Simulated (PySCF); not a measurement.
# C2H7GaS: NMR shifts and electronic excitations at several levels of theory

Aim: compute the NMR shifts and electronic excitations of C2H7GaS (`C[S][GaH][CH3]`) at several levels, and see how far they spread and what each costs.

Programs: PySCF 2.14.0, with density-fitted response routines of our own. Each step states its level of theory. These are calculated values for one molecule in the gas phase, unless marked as measured. Atoms count from 0, in the outputs and in this text.

### Step 1. The starting structure

11 atoms, charge 0, multiplicity 1; geometry from: GFN2-xTB. The atoms were then displaced at random by about 0.01 Å, so the start is not that level's minimum.

Bonds of the start (Å): C0–S1 1.80, S1–Ga2 2.23, Ga2–C3 2.08, C0–H4 1.09, C0–H5 1.11, C0–H6 1.11, Ga2–H7 1.59, C3–H8 1.09, C3–H9 1.09, C3–H10 1.06.

### Step 2. Geometry optimisation at PBE0-D3(BJ)/def2-SVP

Job settings and geometry (Å):

```
{"job": {"xc": "PBE0", "basis": "def2-SVP", "d3": "d3bj", "grid": 1, "shake": 0.01, "kind": "geom"}, "charge": 0, "multiplicity": 1}
C     -2.479390    -0.143620     0.295810
S     -1.005300    -0.917480     0.986750
Ga     0.563030     0.208380    -0.135990
C      2.590970    -0.067600     0.259330
H     -3.150730    -0.910270    -0.094270
H     -3.002580     0.430760     1.085560
H     -2.215500     0.561410    -0.518490
H     -0.028120     1.218850    -1.210390
H      2.723020    -1.127750     0.481670
H      2.845580     0.483110     1.169100
H      3.197130     0.238370    -0.549820
```

Started as:

```sh
OMP_NUM_THREADS=1 python probes_run.py task.json out
```

One launch serves the whole session: the jobs run in the order shown.

The log of the run:

```text
step   0  E = -2402.57761718  max force = 0.049809
step   1  E = -2402.58384701  max force = 0.006340
step   2  E = -2402.58415064  max force = 0.000974
step   3  E = -2402.58418395  max force = 0.000581
step   4  E = -2402.58419023  max force = 0.000275
optimisation converged
```

Wall time 41 s (1 thread of Arm Neoverse N1, shared host); peak memory 0.47 GiB.

Relaxation path:

```
step  energy from step 0 (eV)  largest force component (eV/Å)
   0                   0.0000                          2.5613
   1                  -0.1695                          0.3260
   2                  -0.1778                          0.0501
   3                  -0.1787                          0.0299
   4                  -0.1789                          0.0141
```

Close pairs (by a distance rule), those that changed most:

```
  bond  before (Å)  after (Å)  change (Å)
Ga2–C3       2.084      1.961      -0.124
C3–H10       1.056      1.099      +0.043
S1–Ga2       2.233      2.200      -0.034
 C0–S1       1.803      1.824      +0.021
Ga2–H7       1.589      1.571      -0.018
 C0–H6       1.109      1.099      -0.010
 C0–H5       1.108      1.099      -0.009
 C3–H8       1.091      1.100      +0.009
```

The end geometry stands in the next job.

```
                         at the end point                 value
  point group (found at 0.08 Å tolerance)                    C1
rotational constants (GHz, main isotopes)  10.103, 1.892, 1.627
                        dipole moment (D)                  1.07
```

### Step 3. NMR shieldings: PBE0/6-31G*

Job settings and geometry (Å):

```
{"job": {"kind": "nmr", "xc": "PBE0", "basis": "6-31G*", "pop": true}, "charge": 0, "multiplicity": 1}
C     -2.474591    -0.120290     0.284886
S     -0.922990    -0.809613     0.950548
Ga     0.633706     0.280219    -0.157646
C      2.499998    -0.124931     0.286025
H     -3.106999    -0.946966    -0.066831
H     -3.005375     0.418555     1.081777
H     -2.288233     0.568016    -0.550996
H      0.098600     1.307530    -1.219345
H      2.628361    -1.195100     0.505664
H      2.794995     0.438902     1.185657
H      3.179992     0.157707    -0.530295
```

Method: GIAO PBE0/6-31G* NMR shielding, non-relativistic, gas phase.

The log of the run:

```text
coarse grid: 41400 points
cycle   1  E = -2402.6412641011  dE = -4.251e-01  |g| = 5.887e-01  |ddm| = 3.008e+00
cycle   2  E = -2402.5988272201  dE =  4.244e-02  |g| = 7.774e-01  |ddm| = 1.212e+00
cycle   3  E = -2402.7050695281  dE = -1.062e-01  |g| = 4.084e-02  |ddm| = 7.326e-01
cycle   4  E = -2402.7054087172  dE = -3.392e-04  |g| = 1.912e-02  |ddm| = 6.978e-02
cycle   5  E = -2402.7055028447  dE = -9.413e-05  |g| = 4.586e-03  |ddm| = 2.435e-02
cycle   6  E = -2402.7055092777  dE = -6.433e-06  |g| = 6.568e-04  |ddm| = 6.087e-03
final grid: 85056 points
cycle   7  E = -2402.7055088045  dE = -4.605e-08  |g| = 6.102e-04  |ddm| = 1.660e-03
cycle   8  E = -2402.7055087949  dE =  9.603e-09  |g| = 7.074e-04  |ddm| = 1.409e-03
cycle   9  E = -2402.7055089018  dE = -1.069e-07  |g| = 8.497e-05  |ddm| = 6.574e-04
cycle  10  E = -2402.7055089033  dE = -1.508e-09  |g| = 4.332e-06  |ddm| = 8.986e-05
cycle  11  E = -2402.7055089033  dE = -2.728e-12  |g| = 1.715e-06  |ddm| = 8.351e-06
converged SCF energy = -2402.7055089033

GIAO shielding tensors (ppm)
atom      isotropic    diamagn.    paramagn.     s11        s22        s33       span
  0 C      176.550     250.543     -73.994    161.004    169.366    199.279     38.276
  1 S      566.762    1057.427    -490.665    366.489    654.881    678.915    312.427
  2 Ga    1361.438    2643.869   -1282.432   1241.512   1392.705   1450.097    208.585
  3 C      192.942     245.040     -52.098    179.255    195.657    203.913     24.659
  4 H       29.627      29.213       0.414     24.083     27.142     37.658     13.575
  5 H       29.610      29.222       0.388     24.089     27.175     37.568     13.479
  6 H       29.660      30.470      -0.811     23.682     29.662     35.635     11.954
  7 H       25.052      29.607      -4.555     19.654     20.217     35.286     15.632
  8 H       31.564      28.314       3.251     26.056     30.130     38.506     12.450
  9 H       31.882      28.166       3.716     26.877     29.345     39.425     12.549
 10 H       31.673      28.189       3.483     26.548     28.724     39.746     13.197
```

It took 15 s on 1 thread of Arm Neoverse N1, shared host; peak memory 0.48 GiB.

Shifts follow as δ = σ(reference) − σ, with reference shieldings (ppm) from runs at the same level and on the same kind of geometry: 1H TMS 31.96, 13C TMS 194.1, 33S CS2 546, 71Ga GaH4- 1880. The references are single molecules in the gas phase. Shifts against hydride references such as AlH4− lie on their own scale. Atoms listed in one row are averaged.

```
      atoms                               environment  σ (ppm)  δ (ppm)
         C0                 methyl carbon bonded to S    176.5     17.6
         C3                methyl carbon bonded to Ga    192.9      1.2
         H7           hydrogen on a Ga bonded to C, S    25.05     6.91
 H4, H5, H6   hydrogen on a methyl carbon bonded to S    29.63     2.33
H8, H9, H10  hydrogen on a methyl carbon bonded to Ga    31.71     0.26
         S1                    sulfur bonded to C, Ga      567      -21
        Ga2                      Ga bonded to C, S, H     1361      518
```

The run also stored atomic charges by several schemes (e):

```
atoms  Mulliken    IAO  Hirshfeld  ESP fit
   C0     -0.69  -0.48      -0.09    -0.18
   S1      0.01  -0.16      -0.18    -0.35
  Ga2      0.03   0.54       0.34     0.53
   C3     -0.66  -0.71      -0.22    -0.60
```

Mayer bond orders: C0–S1 0.98, S1–Ga2 1.21, Ga2–C3 1.04.

### Step 4. NMR shieldings: PBE0/def2-SVP

The job, as its differences from that of step 3:

```diff
@@ -1,2 +1,2 @@
-{"job": {"kind": "nmr", "xc": "PBE0", "basis": "6-31G*", "pop": true}, "charge": 0, "multiplicity": 1}
+{"job": {"kind": "nmr", "xc": "PBE0", "basis": "def2-SVP", "pop": true}, "charge": 0, "multiplicity": 1}
 C     -2.474591    -0.120290     0.284886
```

With the program's defaults for keys left out, this is: GIAO PBE0/def2-SVP NMR shielding, non-relativistic, gas phase.

The log of the run:

```text
coarse grid: 41400 points
cycle   1  E = -2402.5179482769  dE = -4.626e-01  |g| = 5.585e-01  |ddm| = 3.195e+00
cycle   2  E = -2402.4785042775  dE =  3.944e-02  |g| = 7.297e-01  |ddm| = 1.155e+00
cycle   3  E = -2402.5767061386  dE = -9.820e-02  |g| = 3.803e-02  |ddm| = 6.973e-01
cycle   4  E = -2402.5770270399  dE = -3.209e-04  |g| = 1.860e-02  |ddm| = 6.416e-02
cycle   5  E = -2402.5771248349  dE = -9.779e-05  |g| = 4.727e-03  |ddm| = 2.616e-02
cycle   6  E = -2402.5771315130  dE = -6.678e-06  |g| = 6.648e-04  |ddm| = 6.050e-03
final grid: 85056 points
cycle   7  E = -2402.5771157154  dE = -3.701e-08  |g| = 6.147e-04  |ddm| = 1.479e-03
cycle   8  E = -2402.5771156896  dE =  2.579e-08  |g| = 7.094e-04  |ddm| = 1.454e-03
cycle   9  E = -2402.5771158274  dE = -1.378e-07  |g| = 9.821e-05  |ddm| = 7.754e-04
cycle  10  E = -2402.5771158293  dE = -1.851e-09  |g| = 4.506e-06  |ddm| = 8.616e-05
cycle  11  E = -2402.5771158293  dE = -9.095e-13  |g| = 2.289e-06  |ddm| = 7.631e-06
converged SCF energy = -2402.5771158293

GIAO shielding tensors (ppm)
atom      isotropic    diamagn.    paramagn.     s11        s22        s33       span
  0 C      176.014     244.979     -68.965    159.328    169.184    199.532     40.203
  1 S      571.936    1057.497    -485.561    354.050    670.647    691.112    337.061
  2 Ga    1283.946    2640.428   -1356.482   1150.471   1341.003   1360.365    209.893
  3 C      195.814     245.558     -49.744    183.332    199.022    205.088     21.755
  4 H       29.160      28.577       0.583     23.534     26.585     37.362     13.828
  5 H       29.147      28.595       0.552     23.587     26.570     37.285     13.697
  6 H       29.188      30.352      -1.164     23.294     28.797     35.474     12.179
  7 H       25.010      29.880      -4.870     19.952     20.238     34.842     14.890
  8 H       30.935      29.152       1.783     25.619     29.203     37.983     12.365
  9 H       31.239      28.591       2.649     26.317     28.422     38.978     12.662
 10 H       31.060      28.428       2.632     26.134     27.751     39.294     13.160
```

Wall time 16 s (1 thread of Arm Neoverse N1, shared host); peak memory 0.57 GiB.

Key values: δ C0 17.7, C3 -2.1, S1 -4, Ga2 536, H7 6.33, H4 2.18 ppm (means over like atoms).

### Step 5. Shielding tensors: PBE0/def2-TZVP

The job, as its differences from that of step 4:

```diff
@@ -1,2 +1,2 @@
-{"job": {"kind": "nmr", "xc": "PBE0", "basis": "def2-SVP", "pop": true}, "charge": 0, "multiplicity": 1}
+{"job": {"kind": "nmr", "xc": "PBE0", "basis": "def2-TZVP", "pop": true}, "charge": 0, "multiplicity": 1}
 C     -2.474591    -0.120290     0.284886
```

Level: GIAO PBE0/def2-TZVP NMR shielding, non-relativistic, gas phase.

The log of the run:

```text
coarse grid: 41400 points
cycle   1  E = -2402.9661722061  dE = -4.218e-01  |g| = 8.076e-01  |ddm| = 2.378e+00
cycle   2  E = -2402.8955722290  dE =  7.060e-02  |g| = 1.112e+00  |ddm| = 1.081e+00
cycle   3  E = -2403.0488527292  dE = -1.533e-01  |g| = 5.331e-02  |ddm| = 6.577e-01
cycle   4  E = -2403.0493609986  dE = -5.083e-04  |g| = 2.842e-02  |ddm| = 6.420e-02
cycle   5  E = -2403.0495848123  dE = -2.238e-04  |g| = 6.206e-03  |ddm| = 2.765e-02
cycle   6  E = -2403.0495954145  dE = -1.060e-05  |g| = 1.620e-03  |ddm| = 6.414e-03
cycle   7  E = -2403.0495960822  dE = -6.676e-07  |g| = 2.601e-04  |ddm| = 1.325e-03
final grid: 85056 points
cycle   8  E = -2403.0495776065  dE = -3.167e-08  |g| = 3.005e-04  |ddm| = 1.940e-03
cycle   9  E = -2403.0495775906  dE =  1.590e-08  |g| = 3.890e-04  |ddm| = 4.831e-04
cycle  10  E = -2403.0495776306  dE = -4.002e-08  |g| = 3.191e-05  |ddm| = 2.695e-04
cycle  11  E = -2403.0495776308  dE = -2.301e-10  |g| = 4.900e-06  |ddm| = 2.684e-05
converged SCF energy = -2403.0495776308

GIAO shielding tensors (ppm)
atom      isotropic    diamagn.    paramagn.     s11        s22        s33       span
  0 C      168.215     243.708     -75.493    151.066    160.764    192.816     41.749
  1 S      511.272    1057.117    -545.845    307.418    604.355    622.044    314.625
  2 Ga    1162.293    2643.675   -1481.383   1010.419   1225.883   1250.575    240.156
  3 C      189.798     245.617     -55.819    176.900    192.984    199.511     22.611
  4 H       29.104      28.416       0.689     23.568     26.655     37.091     13.523
  5 H       29.089      28.461       0.628     23.582     26.630     37.056     13.474
  6 H       29.061      29.517      -0.456     23.434     28.751     34.998     11.565
  7 H       24.964      29.263      -4.299     20.128     20.251     34.514     14.387
  8 H       31.203      29.286       1.917     26.152     29.602     37.853     11.701
  9 H       31.500      28.786       2.714     26.906     28.771     38.823     11.918
 10 H       31.275      28.773       2.502     26.549     28.172     39.105     12.557
```

Wall time 36 s (1 thread of Arm Neoverse N1, shared host); peak memory 0.92 GiB.

Key values: δ C0 18.4, C3 -3.1, S1 -19, Ga2 584, H7 6.52, H4 2.40 ppm (means over like atoms).

### Step 6. NMR shieldings: PBE0/cc-pVDZ

The job, as its differences from that of step 5:

```diff
@@ -1,2 +1,2 @@
-{"job": {"kind": "nmr", "xc": "PBE0", "basis": "def2-TZVP", "pop": true}, "charge": 0, "multiplicity": 1}
+{"job": {"kind": "nmr", "xc": "PBE0", "basis": "cc-pVDZ", "pop": true}, "charge": 0, "multiplicity": 1}
 C     -2.474591    -0.120290     0.284886
```

Level: GIAO PBE0/cc-pVDZ NMR shielding, non-relativistic, gas phase.

The log of the run:

```text
coarse grid: 41400 points
cycle   1  E = -2402.9285932187  dE = -3.994e-01  |g| = 4.010e-01  |ddm| = 5.858e+00
cycle   2  E = -2402.9094952987  dE =  1.910e-02  |g| = 4.676e-01  |ddm| = 2.091e+00
cycle   3  E = -2402.9756260873  dE = -6.613e-02  |g| = 3.420e-02  |ddm| = 1.179e+00
cycle   4  E = -2402.9760135156  dE = -3.874e-04  |g| = 1.315e-02  |ddm| = 1.131e-01
cycle   5  E = -2402.9760645426  dE = -5.103e-05  |g| = 4.960e-03  |ddm| = 3.920e-02
cycle   6  E = -2402.9760720101  dE = -7.467e-06  |g| = 4.495e-04  |ddm| = 1.194e-02
final grid: 85056 points
cycle   7  E = -2402.9760569196  dE = -3.298e-08  |g| = 3.849e-04  |ddm| = 2.038e-03
cycle   8  E = -2402.9760569100  dE =  9.662e-09  |g| = 4.253e-04  |ddm| = 1.663e-03
cycle   9  E = -2402.9760569637  dE = -5.369e-08  |g| = 5.405e-05  |ddm| = 9.404e-04
cycle  10  E = -2402.9760569646  dE = -9.568e-10  |g| = 4.797e-06  |ddm| = 1.179e-04
converged SCF energy = -2402.9760569646

GIAO shielding tensors (ppm)
atom      isotropic    diamagn.    paramagn.     s11        s22        s33       span
  0 C      177.778     245.970     -68.192    161.012    170.320    202.002     40.991
  1 S      567.326    1058.991    -491.665    360.753    659.336    681.890    321.137
  2 Ga    1375.185    2641.524   -1266.338   1226.086   1426.600   1472.870    246.784
  3 C      197.843     243.847     -46.004    185.080    200.897    207.551     22.471
  4 H       29.030      28.729       0.301     23.480     26.494     37.115     13.635
  5 H       29.015      28.775       0.240     23.523     26.462     37.060     13.537
  6 H       29.010      30.710      -1.700     23.331     28.634     35.065     11.734
  7 H       24.812      29.854      -5.042     19.704     19.927     34.806     15.101
  8 H       30.880      28.777       2.104     25.697     29.183     37.761     12.064
  9 H       31.168      28.179       2.990     26.429     28.404     38.672     12.244
 10 H       30.992      28.108       2.883     26.166     27.771     39.038     12.872
```

Wall time 18 s (1 thread of Arm Neoverse N1, shared host); peak memory 0.65 GiB.

Key values: δ C0 19.0, C3 -1.1, S1 -18, Ga2 517, H7 6.48, H4 2.27 ppm (means over like atoms).

### Step 7. Shielding tensors: PBE0/cc-pVTZ

The job, as its differences from that of step 6:

```diff
@@ -1,2 +1,2 @@
-{"job": {"kind": "nmr", "xc": "PBE0", "basis": "cc-pVDZ", "pop": true}, "charge": 0, "multiplicity": 1}
+{"job": {"kind": "nmr", "xc": "PBE0", "basis": "cc-pVTZ", "pop": true}, "charge": 0, "multiplicity": 1}
 C     -2.474591    -0.120290     0.284886
```

Method: GIAO PBE0/cc-pVTZ NMR shielding, non-relativistic, gas phase.

The log of the run:

```text
coarse grid: 41400 points
cycle   1  E = -2403.0248149769  dE = -4.225e-01  |g| = 5.710e-01  |ddm| = 7.877e+00
cycle   2  E = -2402.9872159904  dE =  3.760e-02  |g| = 6.986e-01  |ddm| = 5.851e+00
cycle   3  E = -2403.0895443561  dE = -1.023e-01  |g| = 4.916e-02  |ddm| = 3.949e+00
cycle   4  E = -2403.0901934998  dE = -6.491e-04  |g| = 2.149e-02  |ddm| = 1.885e-01
cycle   5  E = -2403.0903360405  dE = -1.425e-04  |g| = 5.968e-03  |ddm| = 6.664e-02
cycle   6  E = -2403.0903458130  dE = -9.773e-06  |g| = 1.246e-03  |ddm| = 1.791e-02
final grid: 85056 points
cycle   7  E = -2403.0903119378  dE =  4.398e-08  |g| = 1.338e-03  |ddm| = 7.798e-03
cycle   8  E = -2403.0903117075  dE =  2.304e-07  |g| = 1.616e-03  |ddm| = 6.641e-03
cycle   9  E = -2403.0903123979  dE = -6.905e-07  |g| = 1.396e-04  |ddm| = 3.676e-03
cycle  10  E = -2403.0903124017  dE = -3.783e-09  |g| = 9.955e-06  |ddm| = 5.425e-04
cycle  11  E = -2403.0903124017  dE = -2.092e-11  |g| = 5.684e-06  |ddm| = 3.701e-05
converged SCF energy = -2403.0903124017

GIAO shielding tensors (ppm)
atom      isotropic    diamagn.    paramagn.     s11        s22        s33       span
  0 C      168.568     240.827     -72.259    151.397    161.233    193.074     41.677
  1 S      544.990    1057.220    -512.230    343.681    636.102    655.187    311.506
  2 Ga    1247.752    2640.097   -1392.345   1106.523   1311.881   1324.852    218.329
  3 C      190.694     235.846     -45.152    178.234    193.766    200.083     21.849
  4 H       28.893      28.665       0.228     23.270     26.447     36.963     13.693
  5 H       28.880      28.701       0.179     23.297     26.416     36.927     13.631
  6 H       28.793      29.973      -1.180     23.065     28.483     34.831     11.767
  7 H       24.911      29.405      -4.494     20.065     20.176     34.492     14.428
  8 H       30.942      27.850       3.093     25.746     29.306     37.774     12.027
  9 H       31.255      27.719       3.536     26.533     28.466     38.768     12.234
 10 H       31.011      27.906       3.105     26.139     27.846     39.047     12.908
```

Run time: 53 s. Hardware: 1 thread of Arm Neoverse N1, shared host; peak memory 0.96 GiB.

In short: δ C0 18.7, C3 -3.4, S1 -20, Ga2 554, H7 6.38, H4 2.44 ppm (means over like atoms).

### Step 8. Nuclear shieldings: PBE0/aug-cc-pVDZ

The job, as its differences from that of step 7:

```diff
@@ -1,2 +1,2 @@
-{"job": {"kind": "nmr", "xc": "PBE0", "basis": "cc-pVTZ", "pop": true}, "charge": 0, "multiplicity": 1}
+{"job": {"kind": "nmr", "xc": "PBE0", "basis": "aug-cc-pVDZ", "pop": true}, "charge": 0, "multiplicity": 1}
 C     -2.474591    -0.120290     0.284886
```

With the program's defaults for keys left out, this is: GIAO PBE0/aug-cc-pVDZ NMR shielding, non-relativistic, gas phase.

The log of the run:

```text
coarse grid: 41400 points
cycle   1  E = -2402.9360537425  dE = -4.064e-01  |g| = 4.151e-01  |ddm| = 6.563e+00
cycle   2  E = -2402.9148626660  dE =  2.119e-02  |g| = 4.868e-01  |ddm| = 2.364e+00
cycle   3  E = -2402.9844543308  dE = -6.959e-02  |g| = 3.746e-02  |ddm| = 1.285e+00
cycle   4  E = -2402.9849151645  dE = -4.608e-04  |g| = 1.405e-02  |ddm| = 1.187e-01
cycle   5  E = -2402.9849743971  dE = -5.923e-05  |g| = 5.370e-03  |ddm| = 4.113e-02
cycle   6  E = -2402.9849829839  dE = -8.587e-06  |g| = 5.295e-04  |ddm| = 1.376e-02
final grid: 85056 points
cycle   7  E = -2402.9849704772  dE = -6.341e-08  |g| = 4.410e-04  |ddm| = 5.390e-03
cycle   8  E = -2402.9849704671  dE =  1.013e-08  |g| = 4.788e-04  |ddm| = 1.999e-03
cycle   9  E = -2402.9849705348  dE = -6.768e-08  |g| = 6.389e-05  |ddm| = 1.081e-03
cycle  10  E = -2402.9849705361  dE = -1.281e-09  |g| = 6.857e-06  |ddm| = 1.293e-04
cycle  11  E = -2402.9849705361  dE = -1.364e-11  |g| = 2.360e-06  |ddm| = 3.044e-05
converged SCF energy = -2402.9849705361

GIAO shielding tensors (ppm)
atom      isotropic    diamagn.    paramagn.     s11        s22        s33       span
  0 C      175.767     217.607     -41.840    158.607    167.456    201.238     42.630
  1 S      575.070    1047.943    -472.873    382.237    657.928    685.046    302.809
  2 Ga    1352.848    2635.782   -1282.934   1206.381   1415.824   1436.340    229.959
  3 C      197.307     204.417      -7.110    183.863    200.428    207.631     23.768
  4 H       28.911      31.230      -2.320     23.340     26.440     36.951     13.611
  5 H       28.889      30.896      -2.007     23.378     26.379     36.909     13.532
  6 H       28.917      29.188      -0.271     23.296     28.552     34.904     11.609
  7 H       24.755      25.949      -1.194     19.788     19.921     34.556     14.768
  8 H       30.998      26.065       4.933     25.915     29.399     37.681     11.766
  9 H       31.288      25.844       5.443     26.695     28.564     38.603     11.909
 10 H       31.107      29.196       1.911     26.404     27.989     38.927     12.523
```

It took 33 s on 1 thread of Arm Neoverse N1, shared host; peak memory 0.83 GiB.

Key values: δ C0 19.3, C3 -2.2, S1 -17, Ga2 522, H7 6.64, H4 2.49 ppm (means over like atoms).

(Continued in part 2 of 2.)
